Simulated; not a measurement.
# C₇H₆: energies up the ladder

The task here is to estimate one member of a computed series from the others.

Program: an electronic-structure code. Level of theory: the levels named in each step. These are calculated values, not measurements.

## The system as given

Bond lengths: C1–C2 1.196 Å, C2–C3 1.449 Å, C3–C4 1.504 Å, C4–C5 1.337 Å, C5–C6 1.451 Å, C3–C7 1.504 Å, C6–C7 1.337 Å, C1–H8 1.049 Å, C3–H9 1.098 Å, C4–H10 1.074 Å, C5–H11 1.076 Å, C6–H12 1.076 Å, C7–H13 1.074 Å. Angles (14 of 20 angles, heavy atoms first): C1–C2–C3 178.6°, C2–C3–C4 112.6°, C2–C3–C7 112.7°, C4–C3–C7 102.4°, C3–C4–C5 109.3°, C4–C5–C6 109.5°, C5–C6–C7 109.5°, C3–C7–C6 109.3°, C2–C1–H8 179.6°, C2–C3–H9 108.4°, C4–C3–H9 110.3°, C7–C3–H9 110.3°, C3–C4–H10 122.5°, C5–C4–H10 128.2°.

As a file:

```xyz
13

C     2.6879    0.0318    0.4200
C     1.6021   -0.0738   -0.0709
C     0.2718   -0.1910   -0.6345
C    -0.5166    1.0857   -0.5283
C    -1.6445    0.8533    0.1513
C    -1.6914   -0.5408    0.5498
C    -0.5923   -1.1665    0.1156
H     3.6428    0.1228    0.8433
H     0.3662   -0.4943   -1.6853
H    -0.1726    2.0128   -0.9479
H    -2.4145    1.5682    0.3824
H    -2.5000   -0.9764    1.1099
H    -0.3140   -2.1945    0.2550
```

The first run:

input.yaml

```yaml
crystal:
  periodic: [false, false, false]
  atoms:
    - { symbol: C, position_ang: [2.68785, 0.0318, 0.42002] }
    - { symbol: C, position_ang: [1.60208, -0.07377, -0.07094] }
    - { symbol: C, position_ang: [0.27177, -0.19101, -0.63447] }
    - { symbol: C, position_ang: [-0.51661, 1.08573, -0.52834] }
    - { symbol: C, position_ang: [-1.64454, 0.85332, 0.15126] }
    - { symbol: C, position_ang: [-1.69138, -0.5408, 0.54985] }
    - { symbol: C, position_ang: [-0.59228, -1.16649, 0.1156] }
    - { symbol: H, position_ang: [3.64283, 0.12282, 0.84326] }
    - { symbol: H, position_ang: [0.36624, -0.49432, -1.6853] }
    - { symbol: H, position_ang: [-0.17263, 2.01279, -0.94789] }
    - { symbol: H, position_ang: [-2.41448, 1.5682, 0.38239] }
    - { symbol: H, position_ang: [-2.49997, -0.97642, 1.10994] }
    - { symbol: H, position_ang: [-0.31398, -2.19453, 0.25504] }
basis:
  gaussian: { orbitals: def2-SVP }
hamiltonian:
  xc: pbe
  dispersion: d4
relax:
  f_tol: 0.03
  max_steps: 200
```

Launch:

```sh
$ dft run input.yaml --threads 4 --pin off --max-ram 10240MiB --backend cpu --events-out ev --progress --plain --runs-dir out
```

Among the steps run: A rough first relaxation, PBE-D4/def2-SVP; Relaxation, PBE0-D4/def2-TZVP; Relaxation, PBE0-D4/def2-SVP; Frequencies, PBE0-D4/def2-SVP; Single point, PBE-D4/def2-TZVPP; Single point, r2SCAN-D4/def2-TZVPP; Single point, B3LYP-D4/def2-TZVPP; Single point, wB97M-V/def2-TZVPP; Single point, B2PLYP/def2-TZVPP; Single point, PBE0-D4/def2-TZVPP; Single point, LDA/def2-TZVPP; Single point, PBE0-D4/def2-SVP; Single point, PBE-D4/def2-SVP; The cation of multiplicity 2 at the same geometry, PBE0-D4/def2-TZVPP; The cation of multiplicity 2 at the same geometry, PBE-D4/def2-TZVPP; The cation of multiplicity 2 at the same geometry, r2SCAN-D4/def2-TZVPP; The cation of multiplicity 2 at the same geometry, B3LYP-D4/def2-TZVPP; The cation of multiplicity 2 at the same geometry, wB97M-V/def2-TZVPP; The cation of multiplicity 2 at the same geometry, B2PLYP/def2-TZVPP.

One table of the session follows, with a row left open; its other results are not shown here.

It belongs to the step «Vertical ionisation energy». 

| level | vertical ionisation energy (eV) | from B2PLYP/def2-TZVPP (eV) |
| --- | --- | --- |
| PBE0-D4/def2-TZVPP | ? | ? |
| PBE-D4/def2-TZVPP | 8.431 | -0.173 |
| r2SCAN-D4/def2-TZVPP | 8.382 | -0.222 |
| B3LYP-D4/def2-TZVPP | 8.538 | -0.066 |
| wB97M-V/def2-TZVPP | 8.609 | +0.005 |
| B2PLYP/def2-TZVPP | 8.604 | +0.000 |

**Question.** Estimate the row for PBE0-D4/def2-TZVPP.

**Answer.** vertical ionisation energy (eV): 8.522; from B2PLYP/def2-TZVPP (eV): -0.082. In the column «vertical ionisation energy (eV)» it lies between PBE-D4/def2-TZVPP (8.431) and B3LYP-D4/def2-TZVPP (8.538).

Timing: 19 timed runs behind this (inputs of 13 atoms) took 0.73 to 92 s of wall time each (median 6.2 s), on 4 threads of Intel Xeon Platinum 8488C (Sapphire Rapids). Of these: PBE-D4/def2-SVP single point, 0.73 s; LDA/def2-TZVPP single point, 1.3 s; PBE0-D4/def2-TZVPP single point, 2.4 s; wB97M-V/def2-TZVPP single point, 5.9 s; PBE0-D4/def2-SVP relaxation, 9.3 s; PBE0-D4/def2-SVP vibrational analysis, 92 s. The times give a sense of scale, and aren't a controlled comparison. The hosts were shared, and the program was a development build.
